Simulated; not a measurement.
# HfO2 (cubic fluorite): molecular dynamics, part 2 of 4

Aim: for HfO2 (cubic fluorite), 5 runs in a chain (molecular dynamics).

DFT PBE, scalar-relativistic, plane waves, PAW.

## 8. The log goes on

The log, continued, shortened:

```text
md step    65: t =   130.00 fs  T =  2439.1 K  F+E_penalty+E_count = -134881.48176341 eV  E_kin = 7.566605 eV  conserved = -134876.09868285 eV  P_inst = -12.3444 GPa  V = 329.6039 Å³  selection 2  (9 SCF iters)
[...]
md step    99: t =   198.00 fs  T =  2223.3 K  F+E_penalty+E_count = -134882.39828904 eV  E_kin = 6.897132 eV  conserved = -134876.10237775 eV  P_inst = -5.8640 GPa  V = 318.8345 Å³  selection 2  (8 SCF iters)
[...]
md step   201: t =   402.00 fs  T =  3172.4 K  F+E_penalty+E_count = -134884.28238678 eV  E_kin = 9.841604 eV  conserved = -134876.11080410 eV  P_inst = 0.7714 GPa  V = 303.2487 Å³  selection 3  (7 SCF iters)
md step   203: t =   406.00 fs  T =  3006.5 K  F+E_penalty+E_count = -134884.22091335 eV  E_kin = 9.326778 eV  conserved = -134876.11098357 eV  P_inst = 0.0328 GPa  V = 303.7520 Å³  selection 3  (8 SCF iters)
```

## 9. More of the same log

The log, continued, shortened:

```text
md step   205: t =   410.00 fs  T =  3142.2 K  F+E_penalty+E_count = -134883.97065556 eV  E_kin = 9.747999 eV  conserved = -134876.11398257 eV  P_inst = -0.2183 GPa  V = 304.2564 Å³  selection 3  (7 SCF iters)
[...]
md step   229: t =   458.00 fs  T =  3111.5 K  F+E_penalty+E_count = -134883.22417740 eV  E_kin = 9.652519 eV  conserved = -134876.11311726 eV  P_inst = 5.2437 GPa  V = 302.2652 Å³  selection 3  (9 SCF iters)
[...]
  conserved energy: peak-to-peak 5.945e-2 eV (2.477e-3 eV/atom) at the most on one of 3 selections of grids, which stood over 308.0 fs
  cell: V = 289.5553 Å³ at the end; means of 301 rows, the approach among them: V = 306.8422 Å³, P_inst = -0.0642 GPa
  mean static stress (GPa): xx 2.4256  yy -7.0111  zz -4.4242  yz 0.5903  xz -0.3941  xy 0.7202
  the result is of one more SCF, on plane waves selected at the last cell: its energy does not rank with the rows'
```

Wall time 43 min (8 threads of Arm Neoverse N1, shared host); peak memory 2.6 GiB.

## 10. The trajectory

The trajectory, every 12 steps (energies from step 0); msd is the mean square displacement from the start, the centre of mass held:

```csv
time (fs),T (K),potential energy change (meV/atom),conserved energy change (meV/atom),volume (Å³/atom),pressure (GPa),msd O (Å²),msd Hf (Å²)
0.0,2683,0.0,0.00,12.76,-4.5,0.000,0.000
24.0,2808,56.4,-0.48,12.82,2.5,0.192,0.015
48.0,3127,78.8,-0.77,13.03,1.7,0.414,0.051
72.0,3146,59.5,-1.37,13.29,-3.5,0.433,0.112
96.0,2588,175.6,-0.46,13.46,-1.6,0.438,0.139
120.0,2572,75.5,-0.37,13.68,-9.8,0.320,0.141
144.0,2666,44.8,-0.32,13.71,-14.5,0.327,0.154
168.0,2849,30.5,-0.46,13.57,-9.6,0.340,0.197
192.0,2719,0.6,-0.61,13.33,-7.9,0.384,0.246
216.0,1803,46.7,0.18,13.11,-4.6,0.454,0.282
240.0,2265,17.2,0.02,12.92,-1.5,0.488,0.304
264.0,2660,-67.2,-0.15,12.68,0.4,0.519,0.284
288.0,2393,-24.0,-0.20,12.55,1.8,0.580,0.244
312.0,1740,-21.0,0.39,12.51,1.5,0.591,0.245
336.0,2493,-32.6,-0.20,12.46,3.1,0.468,0.272
360.0,2534,30.3,-0.02,12.47,3.2,0.603,0.264
384.0,3181,-12.7,-0.70,12.52,4.0,0.630,0.251
408.0,3267,-46.4,-0.76,12.67,0.0,0.582,0.227
432.0,2995,-16.5,-0.46,12.71,-2.0,0.606,0.216
456.0,3193,-9.4,-1.09,12.60,5.6,0.459,0.221
480.0,2694,46.0,-0.66,12.54,-0.5,0.542,0.231
504.0,2167,127.3,-0.77,12.35,11.9,0.583,0.256
528.0,3141,35.4,-0.73,12.20,7.7,0.535,0.240
552.0,3272,-40.2,-1.25,12.04,5.4,0.496,0.223
576.0,2298,9.8,-0.86,12.01,10.2,0.422,0.211
600.0,2321,-66.0,-0.75,12.06,3.3,0.411,0.187
```

time (fs), T (K) and a bar:
```
      0.0       2683 #################
     26.0       2575 ###############
     52.0       3189 ##########################
     78.0       2977 ######################
    104.0       2409 ############
    130.0       2439 #############
    156.0       2285 ##########
    182.0       3130 #########################
    208.0       2250 #########
    234.0       2571 ###############
    260.0       2756 ##################
    286.0       2186 ########
    314.0       1726 
    340.0       2528 ##############
    366.0       2425 ############
    392.0       3193 ##########################
    418.0       2555 ###############
    444.0       3024 #######################
    470.0       3419 ##############################
    496.0       2605 ################
    522.0       3194 ##########################
    548.0       3188 ##########################
    574.0       2414 ############
    600.0       2321 ###########
```

Pair distribution over the second half of the run:

```
r (Å)  g O–O  g Hf–O
 0.68   0.00    0.00
 0.84   0.00    0.00
 1.00   0.00    0.00
 1.16   0.00    0.00
 1.32   0.00    0.00
 1.48   0.00    0.00
 1.64   0.00    0.03
 1.80   0.00    0.70
 1.96   0.00    3.14
 2.12   0.06    3.85
 2.28   0.44    2.53
 2.44   1.30    1.41
 2.60   1.94    0.82
 2.76   2.23    0.51
 2.92   1.90    0.37
```

First peaks of g(r) (not always the tallest), and, where a minimum follows, the mean number of second-named atoms round a first-named one up to the next minimum:

| pair | peak (Å) | height | minimum (Å) | neighbours |
| --- | --- | --- | --- | --- |
| Hf–O | 2.12 | 3.8 | - | - |

## 11. Frames from the trajectory

Positions (Å) and forces (eV/Å):

```xyz
24
Lattice="0.000 5.475 5.475 5.475 0.000 5.475 5.475 5.475 0.000" Properties=species:S:1:pos:R:3:forces:R:3 pbc="T T T" time_fs=150.0 T=2501 dE=1.6604
Hf    0.163   -0.558   -0.475    0.757    0.284    0.976
Hf    2.758    2.363   -0.319    0.477    0.143   -2.370
Hf    2.873   -0.282    2.211   -0.727    0.143    1.561
Hf    5.754    2.178    2.013   -0.044    0.047    3.405
Hf    0.191    2.649    1.946   -1.405   -3.228    3.337
Hf    3.420    4.976    2.650    0.596   -1.809    1.720
Hf    3.146    2.253    5.025    0.233   -3.215    1.217
Hf    5.922    5.405    4.986    0.567   -0.151   -1.937
O     1.925    0.826    0.858    0.086    2.017   -0.702
O     3.928    3.566    0.690    0.916    0.664    2.575
O     4.068    1.238    3.517   -0.238   -0.926    0.001
O     7.898    3.963    3.935   -1.612    0.385   -0.300
O     2.370    3.575    3.989   -1.828    4.344   -3.464
O     3.923    6.194    4.113    0.399    0.007   -0.409
O     3.278    3.590    6.542    3.635   -0.360    0.415
O     7.346    6.511    6.294   -0.570    0.595   -0.551
O     5.063    3.858    3.436   -1.600    1.096    0.658
O     6.800    6.566    3.403   -1.006   -0.536    1.041
O     6.696    3.795    6.287   -0.195    0.080   -0.416
O    10.230    6.640    6.338   -0.475   -0.584    0.123
O     4.793    6.104    6.704   -0.243   -0.763   -2.018
O     6.431    9.477    6.881   -0.723    0.111   -2.599
O     6.581    6.372    9.285    0.585   -0.002   -0.941
O    10.294    8.759    9.269    2.416    1.658   -1.321
24
Lattice="0.000 5.316 5.316 5.316 0.000 5.316 5.316 5.316 0.000" Properties=species:S:1:pos:R:3:forces:R:3 pbc="T T T" time_fs=300.0 T=2384 dE=-1.8392
Hf    0.124   -0.396   -0.155    0.894    0.828    1.386
Hf    2.693    2.396   -0.406   -0.553   -0.338    1.918
Hf    2.432   -0.306    2.274   -3.205    0.626   -0.496
Hf    4.955    1.808    2.139    2.019    3.605    0.864
Hf   -0.119    2.765    2.508   -1.391   -2.993   -0.713
Hf    2.741    4.727    2.564   -2.469    1.033    0.916
Hf    2.807    2.101    5.048   -0.447    0.738    2.435
Hf    5.348    4.708    4.825    2.771    4.153   -0.106
O     1.790    0.507    0.433    0.298    1.626   -0.383
O     3.251    3.038    1.659    0.397    0.682   -1.983
O     3.349    1.129    3.404    0.926   -0.318    0.831
O     7.013    3.784    3.988   -0.161   -0.100   -1.445
O     1.479    3.466    3.951    0.668    0.131   -1.200
O     3.219    6.639    3.391    0.565   -2.119   -0.449
O     3.284    3.440    6.935    2.548   -1.469   -1.097
O     6.943    6.075    5.848   -0.108    0.347    0.639
O     4.060    3.619    3.949   -1.193   -0.286   -0.871
O     5.972    5.887    3.100   -0.856    1.634    0.838
O     6.199    3.628    6.205   -0.484   -1.918    3.299
O     9.703    6.625    6.356    0.305   -1.761   -2.489
O     4.157    5.974    6.269   -0.115   -1.655   -2.953
O     6.049    9.005    6.701   -1.462   -0.866   -0.608
O     5.822    5.671    8.415    1.624   -0.993    1.552
O     9.603    8.878    9.525   -0.574   -0.588    0.116
24
Lattice="0.000 5.332 5.332 5.332 0.000 5.332 5.332 5.332 0.000" Properties=species:S:1:pos:R:3:forces:R:3 pbc="T T T" time_fs=450.0 T=3090 dE=-0.1039
Hf   -0.001   -0.617   -0.382    4.310   -2.184   -1.816
Hf    2.697    1.707   -0.518    0.982   -0.281    0.621
Hf    2.615   -0.946    2.426   -0.486    2.450   -0.907
Hf    4.889    2.257    2.293   -1.089   -2.248    0.316
Hf   -0.060    1.568    2.237   -4.281    3.016   -1.411
Hf    2.485    4.405    2.413   -0.761   -0.643    3.012
Hf    2.674    1.992    5.223   -2.689   -0.832   -2.838
Hf    5.781    4.751    5.174   -6.279   -3.117   -1.706
O     1.993    0.109    0.565   -1.998    1.239    1.835
O     3.218    2.910    1.255   -0.334    1.792    0.260
O     3.435    1.246    3.625    1.026   -3.595   -2.845
O     7.148    3.730    4.134    0.347   -2.847    0.040
O     1.689    3.348    4.149    0.075    0.812   -1.865
O     3.437    6.233    3.131    0.851   -0.109   -0.413
O     3.371    3.098    6.513    2.854    1.873    3.191
O     6.841    5.826    6.115    3.827    2.484    2.993
O     4.209    3.538    3.676    0.884    1.633   -0.286
O     6.106    5.735    3.335    2.202   -1.632    1.863
O     5.979    3.361    7.016    0.994    1.392   -2.033
O     9.500    5.812    5.975    0.099    1.757    2.948
O     4.258    6.237    5.987    2.071   -1.429   -0.435
O     6.086    8.694    6.478    0.101    0.121    1.688
O     6.343    5.972    8.944   -1.169    1.013   -0.504
O     9.705    8.630    9.328   -1.537   -0.663   -1.709
24
Lattice="0.000 5.251 5.251 5.251 0.000 5.251 5.251 5.251 0.000" Properties=species:S:1:pos:R:3:forces:R:3 pbc="T T T" time_fs=600.0 T=2321 dE=-1.5832
Hf   -0.168   -0.880   -0.377   -2.104    3.535   -0.608
Hf    2.540    1.443   -0.178   -0.061    3.287   -1.775
Hf    2.405   -0.773    2.412    0.216    0.956    2.132
Hf    5.273    2.131    2.459   -1.297   -1.697    0.751
Hf   -0.337    1.806    2.429    0.932   -3.471   -1.744
Hf    2.195    4.271    2.453    0.829    0.608   -0.205
Hf    2.551    1.830    5.104    0.416   -3.512   -1.469
Hf    5.159    4.524    5.255    0.198    2.559   -4.808
O     1.578    0.584    1.157   -1.531    0.584    1.352
O     3.280    2.866    1.341    0.053    0.991    0.059
O     3.060    0.148    4.034    2.649   -0.808    0.071
O     6.667    3.138    4.388    0.979    0.219   -2.070
O     1.564    3.378    4.208   -0.382    0.729   -1.581
O     3.526    5.370    3.719   -0.117    0.790   -0.036
O     2.853    2.663    6.904    0.082    0.486    0.307
O     6.489    5.627    6.496    2.091    1.480   -0.240
O     4.252    2.832    3.950   -1.884    0.363    0.787
O     6.133    6.007    4.011   -2.242    0.730   -1.217
O     5.610    3.372    6.594    1.784   -3.616    5.229
O     9.462    6.168    5.961    0.879   -1.556    1.299
O     4.053    5.624    6.813   -0.302   -0.463   -1.654
O     5.808    9.044    6.589   -0.357   -2.473    2.363
O     6.116    5.924    9.052    0.073   -1.334   -0.174
O     9.407    8.249    8.905   -0.903    1.614    3.232
```

## 12. Molecular dynamics

It takes the final geometry of step 7.

input.yaml

```yaml
crystal:
  lattice:
    - [0.0, 5.2509013376, 5.2509013376]
    - [5.2509013376, 0.0, 5.2509013376]
    - [5.2509013376, 5.2509013376, 0.0]
  atoms:
    - { symbol: Hf, position: [-0.1037877406, 0.0319439243, -0.0638689024] }
    - { symbol: Hf, position: [-0.1214690467, 0.0875193729, 0.396194835] }
    - { symbol: Hf, position: [-0.0728465479, 0.532248769, -0.0742965792] }
    - { symbol: Hf, position: [-0.0650329909, 0.5333513424, 0.4709238538] }
    - { symbol: Hf, position: [0.4353068363, 0.0271999864, -0.0913465267] }
    - { symbol: Hf, position: [0.4312894704, 0.035897482, 0.382145129] }
    - { symbol: Hf, position: [0.4172675704, 0.5547095607, -0.0688109386] }
    - { symbol: Hf, position: [0.439957253, 0.560800493, 0.4216080254] }
    - { symbol: O, position: [0.0155302856, 0.2047661802, 0.095767697] }
    - { symbol: O, position: [0.088239912, 0.1671014799, 0.4574959172] }
    - { symbol: O, position: [0.1068427067, 0.6614097409, -0.0786018348] }
    - { symbol: O, position: [0.0818336676, 0.753875799, 0.5158136345] }
    - { symbol: O, position: [0.5734447508, 0.2279524227, 0.0698390525] }
    - { symbol: O, position: [0.5297129822, 0.1785451269, 0.4928925269] }
    - { symbol: O, position: [0.6393296115, 0.6754362218, -0.1321794043] }
    - { symbol: O, position: [0.5365459081, 0.7006380924, 0.5350732839] }
    - { symbol: O, position: [0.240882708, 0.5114109203, 0.2984184492] }
    - { symbol: O, position: [0.3698948787, 0.3939971933, 0.7740170328] }
    - { symbol: O, position: [0.4148252716, 0.8410058102, 0.2273349164] }
    - { symbol: O, position: [0.2539681893, 0.8812645736, 0.9207220691] }
    - { symbol: O, position: [0.7983736729, 0.4991367569, 0.2727590718] }
    - { symbol: O, position: [0.9355826281, 0.3192571505, 0.7868024443] }
    - { symbol: O, position: [0.8436993714, 0.8802656099, 0.2844243063] }
    - { symbol: O, position: [0.7376712328, 0.9581668452, 0.833368201] }
scf:
  occupations: { method: gaussian, width: 0.05 }
output:
  forces: true
  stress: true
hamiltonian:
  xc: pbe
basis:
  ecutwfc: 440
kpoints:
  mp_grid: { grid: [2, 2, 2] }
md:
  timestep: 2.0
  n_steps: 300
  ensemble: npt_langevin
  temperature: 2800
  pressure: 0.0
  fix_cell: [shape]
  initial_velocities: maxwell_boltzmann
  seed: 3
```

Command:

```console
dft run input.yaml --threads 8 --pin off --max-ram 10240MiB --backend cpu --events-out ev --progress --plain --runs-dir out
```

Output, shortened:

```text
Warning: md: disabling space-group detection — thermal motion breaks the input geometry's symmetry, so no spatial operation reduces the k-mesh or symmetrises the density; time reversal is kept, so that k and −k are solved as one point where they differ and the mesh holds both, and exact [...]
Warning: RAYON_NUM_THREADS=8 ignored (pool sized by the plan → 8); use --threads N
[...]
[... 3 set-up lines as earlier in the session ...]
[...]
md step    47: t =    94.00 fs  T =  2513.9 K  F+E_penalty+E_count = -134880.21973416 eV  E_kin = 7.798763 eV  conserved = -134877.65335346 eV  P_inst = -7.9082 GPa  V = 309.4775 Å³  selection 1  (9 SCF iters)
[...]
md step    61: t =   122.00 fs  T =  2424.8 K  F+E_penalty+E_count = -134881.05922908 eV  E_kin = 7.522356 eV  conserved = -134877.64969911 eV  P_inst = -6.1722 GPa  V = 306.5666 Å³  selection 1  (8 SCF iters)
md step    63: t =   126.00 fs  T =  2797.1 K  F+E_penalty+E_count = -134881.44569678 eV  E_kin = 8.677374 eV  conserved = -134877.65134269 eV  P_inst = -4.8117 GPa  V = 306.0253 Å³  selection 1  (8 SCF iters)
```

## 13. More of the same log

Output, continued, shortened:

```text
md step    65: t =   130.00 fs  T =  2918.4 K  F+E_penalty+E_count = -134881.78006802 eV  E_kin = 9.053671 eV  conserved = -134877.65241023 eV  P_inst = -3.8528 GPa  V = 305.3595 Å³  selection 1  (7 SCF iters)
[...]
md step    99: t =   198.00 fs  T =  3387.1 K  F+E_penalty+E_count = -134883.38553093 eV  E_kin = 10.507600 eV  conserved = -134877.65811200 eV  P_inst = -1.4289 GPa  V = 298.0594 Å³  selection 1  (8 SCF iters)
[...]
md step   199: t =   398.00 fs  T =  3245.8 K  F+E_penalty+E_count = -134881.30731129 eV  E_kin = 10.069137 eV  conserved = -134877.65921561 eV  P_inst = -0.8998 GPa  V = 302.3555 Å³  selection 1  (9 SCF iters)
md step   201: t =   402.00 fs  T =  3582.0 K  F+E_penalty+E_count = -134880.95150647 eV  E_kin = 11.112225 eV  conserved = -134877.66247412 eV  P_inst = -1.4851 GPa  V = 303.1786 Å³  selection 1  (8 SCF iters)
```

## 14. More of the same log

The log, continued, shortened:

```text
md step   203: t =   406.00 fs  T =  3087.5 K  F+E_penalty+E_count = -134880.33818013 eV  E_kin = 9.578215 eV  conserved = -134877.65683492 eV  P_inst = -2.0305 GPa  V = 303.8121 Å³  selection 1  (9 SCF iters)
[...]
md step   227: t =   454.00 fs  T =  2539.1 K  F+E_penalty+E_count = -134881.73747963 eV  E_kin = 7.877036 eV  conserved = -134877.66611737 eV  P_inst = 2.8071 GPa  V = 306.7713 Å³  selection 1  (8 SCF iters)
[...]
  final state: T = 2624.5 K   F+E_penalty+E_count = -134884.13674251 eV   E_kin = 8.141779 eV
  conserved energy: peak-to-peak 3.857e-2 eV (1.607e-3 eV/atom) over 600.0 fs
  cell: V = 300.1274 Å³ at the end; means of 301 rows, the approach among them: V = 300.4744 Å³, P_inst = 1.4174 GPa
  mean static stress (GPa): xx -0.1967  yy -3.3343  zz -1.4284  yz -0.3603  xz -2.0438  xy -0.6416
  the result is of one more SCF, on plane waves selected at the last cell: its energy does not rank with the rows'
```

It took 41 min on 8 threads of Arm Neoverse N1, shared host; peak memory 2.5 GiB.

## 15. What the atoms did

The trajectory, every 16 steps (energies from step 0); msd is the mean square displacement from the start, the centre of mass held:

```
time (fs)  T (K)  potential energy change (meV/atom)  conserved energy change (meV/atom)  volume (Å³/atom)  pressure (GPa)  msd O (Å²)  msd Hf (Å²)
      0.0   2683                                 0.0                                0.00             12.06             3.7       0.000        0.000
     32.0   2778                                29.4                                0.23             12.12             3.3       0.189        0.020
     64.0   2639                                59.4                                0.73             12.49            -0.6       0.290        0.079
     96.0   2441                               194.2                                0.39             12.90            -8.3       0.322        0.129
    128.0   2978                               123.9                                0.65             12.74            -4.2       0.370        0.149
    160.0   2680                               154.7                                0.43             12.50             2.0       0.502        0.170
    192.0   3214                                94.4                                0.49             12.43             1.0       0.502        0.177
    224.0   3407                                99.1                                0.14             12.26             3.2       0.649        0.214
    256.0   2483                               150.9                                1.13             12.20             4.8       0.557        0.252
    288.0   3351                                31.2                                0.30             12.40             0.3       0.526        0.218
    320.0   2711                                96.7                                0.52             12.49             3.1       0.685        0.158
    352.0   2899                                85.2                                0.35             12.39             3.2       0.638        0.145
    384.0   2902                               179.7                                0.39             12.51             3.4       0.599        0.128
    416.0   2638                               238.0                                0.87             12.70            -0.7       0.585        0.138
    448.0   3038                               126.0                                0.30             12.79             4.1       0.552        0.175
    480.0   2317                               132.0                                0.75             12.77             4.0       0.583        0.171
    512.0   2609                                54.4                                0.77             12.75             0.0       0.335        0.153
    544.0   2294                                37.8                                0.82             12.63             2.7       0.384        0.158
    576.0   2692                                67.1                                0.57             12.55             5.5       0.331        0.161
    600.0   2624                                20.3                                0.86             12.51             0.7       0.338        0.176
```

time (fs), T (K) and a bar:
```
      0.0       2683 ##################
     26.0       2179 #########
     52.0       2705 ##################
     78.0       2715 ##################
    104.0       1680 
    130.0       2918 ######################
    156.0       2656 #################
    182.0       2571 ################
    208.0       3113 #########################
    234.0       3191 ###########################
    260.0       2646 #################
    286.0       3375 ##############################
    314.0       2967 #######################
    340.0       2824 ####################
    366.0       2572 ################
    392.0       2981 #######################
    418.0       2593 ################
    444.0       2843 #####################
    470.0       2678 ##################
    496.0       2907 ######################
    522.0       2892 #####################
    548.0       2220 ##########
    574.0       2590 ################
    600.0       2624 #################
```

Pair distribution over the second half of the run:

```csv
r (Å),g O–O,g Hf–O,g Hf–Hf
0.68,0.00,0.00,0.00
0.84,0.00,0.00,0.00
1.00,0.00,0.00,0.00
1.16,0.00,0.00,0.00
1.32,0.00,0.00,0.00
1.48,0.00,0.00,0.00
1.64,0.00,0.00,0.00
1.80,0.00,0.83,0.00
1.96,0.00,3.15,0.00
2.12,0.05,3.63,0.00
2.28,0.43,2.45,0.00
2.44,1.32,1.45,0.00
2.60,2.02,0.85,0.00
2.76,1.90,0.59,0.00
2.92,1.81,0.37,0.02
```

First peaks of g(r) (not always the tallest), and, where a minimum follows, the mean number of second-named atoms round a first-named one up to the next minimum:

```csv
pair,peak (Å),height,minimum (Å),neighbours
O–O,2.60,2.0,-,-
Hf–O,2.04,3.7,-,-
```

(Part 2 of 4 ends here.)
